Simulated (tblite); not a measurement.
**C4H2O3 (SMILES O=C1C=CC(=O)O1) at GFN2-xTB**

What is the vertical singlet–triplet gap of C4H2O3 at GFN2-xTB? 

The results are computed with tblite 0.8.0.

17 further runs of the same task are left out: 17 set aside as unsound or not needed.

### Step 1. Starting point

The species is C4H2O3 (9 atoms), meant as a singlet with charge 0. As SMILES, `O=C1C=CC(=O)O1`. Geometry: relaxed at PBE0-D4/def2-TZVP.

Bond lengths: O1–C2 1.187 Å, C2–C3 1.483 Å, C3–C4 1.327 Å, C4–C5 1.483 Å, C5–O6 1.187 Å, C2–O7 1.379 Å, C5–O7 1.379 Å, C3–H8 1.080 Å, C4–H9 1.080 Å. Some angles: O1–C2–C3 129.7°, O1–C2–O7 122.7°, C3–C2–O7 107.7°, C2–C3–C4 108.0°, C3–C4–C5 108.0°, C4–C5–O6 129.7°, C4–C5–O7 107.7°, O6–C5–O7 122.7°, C2–O7–C5 108.7°, C2–C3–H8 122.1°.

### Step 2. Energy and gradient at GFN2-xTB

calc.py

```python
import json
import numpy as np
from ase import Atoms
from tblite.ase import TBLite
from ase.units import kcal, mol as mol_
from ase.units import Debye

atoms = Atoms(
    symbols=["O", "C", "C", "C", "C", "O", "O", "H", "H"],
    positions=[
        [1.550800, -0.922080, -1.678180],
        [0.808950, -0.408060, -0.907910],
        [0.122230, -0.984350, 0.273600],
        [-0.607550, -0.026310, 0.830050],
        [-0.423770, 1.210200, 0.031960],
        [-0.894740, 2.288270, 0.186300],
        [0.440340, 0.917020, -1.001400],
        [0.247960, -2.016800, 0.563920],
        [-1.244200, -0.057890, 1.701670],
    ],
)
start = atoms.get_positions()

atoms.calc = TBLite(
    method="GFN2-xTB",
    charge=0,
    accuracy=0.1,
    spin_polarization=1.0,
    verbosity=0,
)
print(f"E: {atoms.get_potential_energy() / (kcal / mol_):.6f} kcal/mol")
print(f"Dipole: {np.linalg.norm(atoms.get_dipole_moment()) / Debye:.4f} D")
for a, q in zip(atoms, atoms.get_charges()):
    print(f"{a.symbol}{a.index + 1} {q:+.4f}")
print("Forces (eV/angstrom):")
for a, F in zip(atoms, atoms.get_forces()):
    print(f"{a.symbol:<2} {F[0]:11.6f} {F[1]:11.6f} {F[2]:11.6f}")
json.dump(dict(energy=atoms.get_potential_energy(), forces=atoms.get_forces().tolist(), dipole=atoms.get_dipole_moment().tolist(), charges=atoms.get_charges().tolist(),
               symbols=atoms.get_chemical_symbols(), start=start.tolist(), final=atoms.positions.tolist()), open("results.json", "w"))
```

Run with:

```sh
python calc.py
```

Standard output:

```text
E: -13652.274915 kcal/mol
Dipole: 4.1835 D
O1 -0.2933
C2 +0.3620
C3 -0.0471
C4 -0.0471
C5 +0.3620
O6 -0.2933
O7 -0.2419
H8 +0.0994
H9 +0.0994
Forces (eV/angstrom):
O     0.154050   -0.155845   -0.138210
C     0.052365    0.281626   -0.195771
C     0.023798   -0.368410    0.132017
C    -0.222004   -0.044879    0.319014
C     0.154017    0.148112   -0.273448
O    -0.126837    0.212992    0.076047
O    -0.148629   -0.309392    0.337922
H    -0.009206    0.204346   -0.078576
H     0.122447    0.031450   -0.178994
```

It took 0.14 s on 1 thread of Arm Neoverse V2, shared host.

### Step 3. The triplet, same level

xtb_job.py

```python
import json
import numpy as np
from tblite.interface import Calculator

symbols = ["O", "C", "C", "C", "C", "O", "O", "H", "H"]
numbers = np.array([8, 6, 6, 6, 6, 8, 8, 1, 1])
positions = np.array([  # bohr
    [2.930587, -1.742479, -3.171301],
    [1.528694, -0.771122, -1.715701],
    [0.230981, -1.860152, 0.517029],
    [-1.148103, -0.049719, 1.568567],
    [-0.800809, 2.286947, 0.060396],
    [-1.690814, 4.324204, 0.352056],
    [0.832122, 1.732917, -1.892372],
    [0.468576, -3.811200, 1.065654],
    [-2.351197, -0.109396, 3.215690],
])

calculator = Calculator("GFN2-xTB", numbers, positions, charge=0, uhf=2)
calculator.set("accuracy", 0.1)
calculator.add("spin-polarization", 1.0)
sp = calculator.singlepoint()

print(f"Total energy: {sp.get('energy') * 27.211386:.8f} eV")
eps = np.atleast_2d(sp.get("orbital-energies")) * 27.211386
occ = np.atleast_2d(sp.get("orbital-occupations"))
filled = occ.sum(axis=0) if eps.shape[0] == 1 else occ[0]
homo = np.nonzero(filled > 0.5)[0].max()
print(f"HOMO {eps[0, homo]:.4f} eV")
if homo + 1 < eps.shape[1]:
    print(f"LUMO {eps[0, homo + 1]:.4f} eV, gap {eps[0, homo + 1] - eps[0, homo]:.4f} eV")
mu = sp.get("dipole") * 2.541746
print(f"dipole: {np.linalg.norm(mu):.4f} D, components " + " ".join(f"{c:.4f}" for c in mu))
q = sp.get("charges")
g = sp.get("gradient")
print("atom     charge      dE/dx        dE/dy        dE/dz   (Eh/bohr)")
for i, s in enumerate(symbols):
    print(f"{s:<2}{i + 1:<3} {q[i]:9.4f} {g[i, 0]:12.7f} {g[i, 1]:12.7f} {g[i, 2]:12.7f}")
print(f"gradient norm {np.linalg.norm(g):.6f} Eh/bohr")
out = {k: np.asarray(sp.get(k)).tolist() for k in ("energy", "gradient", "charges", "dipole", "orbital-energies", "orbital-occupations")}
out.update(symbols=symbols, positions=(positions * 0.529177210903).tolist())
json.dump(out, open("results.json", "w"))
```

Run with:

```sh
python xtb_job.py
```

Standard output:

```text
------------------------------------------------------------
  cycle        total energy    energy error   density error
------------------------------------------------------------
      1     -21.27219744745  -2.1501827E+01   2.2170661E-01
      2     -21.57334037599  -3.0114293E-01   9.7368114E-02
      3     -21.58107599247  -7.7356165E-03   8.4975042E-02
      4     -21.63233724206  -5.1261250E-02   4.8641242E-02
      5     -21.65178633557  -1.9449094E-02   3.2233598E-02
      6     -21.65637195054  -4.5856150E-03   2.3452749E-02
      7     -21.64115115029   1.5220800E-02   3.8736976E-02
      8     -21.65888740561  -1.7736255E-02   6.2238205E-03
      9     -21.65935413872  -4.6673311E-04   3.0368928E-03
     10     -21.65940355893  -4.9420218E-05   1.1349811E-03
     11     -21.65940211705   1.4418875E-06   8.4913744E-04
     12     -21.65940927381  -7.1567597E-06   2.8290701E-04
     13     -21.65940949993  -2.2611873E-07   1.2617471E-04
     14     -21.65940966444  -1.6450998E-07   3.6307034E-05
     15     -21.65940967272  -8.2889180E-09   1.0749704E-05
     16     -21.65940967401  -1.2897559E-09   4.2408451E-06
     17     -21.65940967413  -1.1742429E-10   9.0687736E-07
------------------------------------------------------------

 total:                                   0.006 sec
Total energy: -589.38255717 eV
HOMO -9.8519 eV
LUMO -6.4682 eV, gap 3.3837 eV
dipole: 3.4017 D, components -1.0494 -2.1853 2.3864
atom     charge      dE/dx        dE/dy        dE/dz   (Eh/bohr)
O 1     -0.2522   -0.0344563    0.0217674    0.0367176
C 2      0.3346    0.0400196   -0.0152577   -0.0471086
C 3     -0.0755   -0.0275480    0.0189160    0.0286806
C 4     -0.0755    0.0173820   -0.0400780   -0.0055670
C 5      0.3346   -0.0180618    0.0609868   -0.0028259
O 6     -0.2522    0.0206359   -0.0505556   -0.0052857
O 7     -0.2215    0.0062973    0.0131105   -0.0143196
H 8      0.1039   -0.0015037   -0.0052730    0.0043733
H 9      0.1039   -0.0027650   -0.0036164    0.0053353
gradient norm 0.136087 Eh/bohr
```

Wall time 0.12 s (1 thread of Arm Neoverse V2, shared host).

### Step 4. Results

Level: GFN2-xTB.

```
                                        quantity         value
                           singlet: total energy  -21.75628 Eh
                          singlet: dipole moment        4.18 D
               singlet: largest force on an atom    0.482 eV/Å
                           triplet: total energy  -21.65941 Eh
                          triplet: dipole moment        3.40 D
  triplet: HOMO energy (as the program lists it)      -9.85 eV
  triplet: LUMO energy (as the program lists it)      -6.47 eV
               triplet: largest force on an atom    3.274 eV/Å
vertical energy of the triplet above the singlet      2.636 eV
```

**Reading.** At this shape the triplet lies 2.64 eV (254 kJ/mol) above the singlet. The largest force (singlet) is 0.48 eV/Å: the shape isn't a stationary point for this species at this level. Mulliken charges (singlet) run from -0.29 on O1 to +0.36 on C2.
